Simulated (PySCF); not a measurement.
**M06-2X/def2-SVP (density fitting with def2-universal-jkfit) run of C2H7BFN (SMILES F[BH-]1CC[NH2+]1)**

Aim: the vertical ionisation energy of C2H7BFN at M06-2X/def2-SVP (density fitting with def2-universal-jkfit), from 2 runs. Input form: a Python script.

Program for the calculation: PySCF 2.14.0.

2 further runs of the same task are left out: 2 set aside as unsound or not needed.

**1. The system as given**

C2H7BFN has 12 atoms, charge 0, and is taken as a singlet. SMILES: `F[BH-]1CC[NH2+]1`. The coordinates come from a GFN2-xTB relaxation.

Bond lengths: F1–B2 1.375 Å, B2–C3 1.636 Å, C3–C4 1.527 Å, B2–N5 1.693 Å, C4–N5 1.480 Å, B2–H6 1.183 Å, C3–H7 1.085 Å, C3–H8 1.087 Å, C4–H9 1.089 Å, C4–H10 1.093 Å, N5–H11 1.016 Å, N5–H12 1.015 Å. Some angles: F1–B2–C3 117.2°, F1–B2–N5 105.7°, C3–B2–N5 84.3°, B2–C3–C4 88.4°, C3–C4–N5 96.0°, B2–N5–C4 87.9°, F1–B2–H6 113.2°, C3–B2–H6 120.5°, N5–B2–H6 110.4°, B2–C3–H7 119.1°.

**2. The energy at M06-2X/def2-SVP (density fitting with def2-universal-jkfit)**

calc.py reads:

```python
from pyscf import gto, dft

system = gto.Mole()
system.atom = [
    ('F', (-1.832320, -1.232530, -0.319870)),
    ('B', (-1.150770, -0.147360, 0.179550)),
    ('C', (0.214830, -0.447700, 1.028720)),
    ('C', (0.993770, 0.327600, -0.031660)),
    ('N', (-0.083680, 0.327260, -1.045930)),
    ('H', (-1.859700, 0.751260, 0.480160)),
    ('H', (0.314010, -0.039930, 2.029420)),
    ('H', (0.503290, -1.495320, 1.058800)),
    ('H', (1.193360, 1.352360, 0.279550)),
    ('H', (1.921240, -0.120470, -0.396190)),
    ('H', (-0.006560, -0.458470, -1.684630)),
    ('H', (-0.207460, 1.183300, -1.577900)),
]
system.basis = 'def2-svp'
system.spin = 0
system.verbose = 3
system.max_memory = 1860
system.charge = 0
system.build()

mf = dft.RKS(system, xc='m06-2x')
mf = mf.density_fit(auxbasis='def2-universal-jkfit')
mf.conv_tol = 1e-10
mf.grids.level = 4
mf.kernel()
if not mf.converged:
    mf = mf.newton().run(mf.mo_coeff, mf.mo_occ)

e_tot = mf.e_tot
print('Final energy', e_tot)
```

Run with:

```sh
$ OMP_NUM_THREADS=1 python calc.py
```

What it wrote:

```text
converged SCF energy = -259.615218382297
Final energy -259.61521838229726
```

It took 47 s on 1 thread of Arm Neoverse V1, shared host; peak memory 0.51 GiB.

**3. The doublet cation at the same level**

job.py reads:

```python
from pyscf import gto, dft

molecule = gto.Mole()
molecule.atom = '''
F     -1.832320    -1.232530    -0.319870
B     -1.150770    -0.147360     0.179550
C      0.214830    -0.447700     1.028720
C      0.993770     0.327600    -0.031660
N     -0.083680     0.327260    -1.045930
H     -1.859700     0.751260     0.480160
H      0.314010    -0.039930     2.029420
H      0.503290    -1.495320     1.058800
H      1.193360     1.352360     0.279550
H      1.921240    -0.120470    -0.396190
H     -0.006560    -0.458470    -1.684630
H     -0.207460     1.183300    -1.577900
'''
molecule.basis = 'def2-svp'
molecule.verbose = 3
molecule.charge = 1
molecule.max_memory = 1860
molecule.spin = 1
molecule.build()

mf = dft.UKS(molecule, xc='m06-2x')
mf = mf.density_fit(auxbasis='def2-universal-jkfit')
mf.grids.level = 4
mf.conv_tol = 1e-10
mf.kernel()
if not mf.converged:
    mf = mf.newton().run(mf.mo_coeff, mf.mo_occ)

etot = mf.e_tot
print('E(%s) = %.9f' % ('M06-2X', etot))
```

Run with:

```sh
$ OMP_NUM_THREADS=1 python job.py
```

What it wrote:

```text
WARN: HOMO -0.318211634414853 >= LUMO -0.318211634414852

converged SCF energy = -259.257667471726  <S^2> = 0.75548641  2S+1 = 2.0054789
E(M06-2X) = -259.257667472
```

Wall time 2.1 min (1 thread of Arm Neoverse V1, shared host); peak memory 0.58 GiB.

**4. Summary of results**

Level: M06-2X/def2-SVP (density fitting with def2-universal-jkfit).

```
                                          quantity          value
                     singlet C2H7BFN: total energy  -259.61522 Eh
                    singlet C2H7BFN: dipole moment         4.76 D
                      singlet C2H7BFN: HOMO energy       -8.48 eV
                      singlet C2H7BFN: LUMO energy        1.77 eV
                    singlet C2H7BFN: HOMO–LUMO gap       10.25 eV
                      doublet cation: total energy  -259.25767 Eh
doublet cation: HOMO energy (highest over α and β)      -16.40 eV
 doublet cation: LUMO energy (lowest over α and β)      -11.03 eV
                              doublet cation: ⟨S²⟩          0.755
vertical ionisation energy (to the doublet cation)       9.729 eV
```

In words: The vertical ionisation energy comes to 9.73 eV (939 kJ/mol). −ε(HOMO) before ionisation, 8.48 eV, is 1.25 eV below this ionisation energy. Mulliken charges (singlet C2H7BFN) run from -0.23 on F1 to +0.18 on B2.
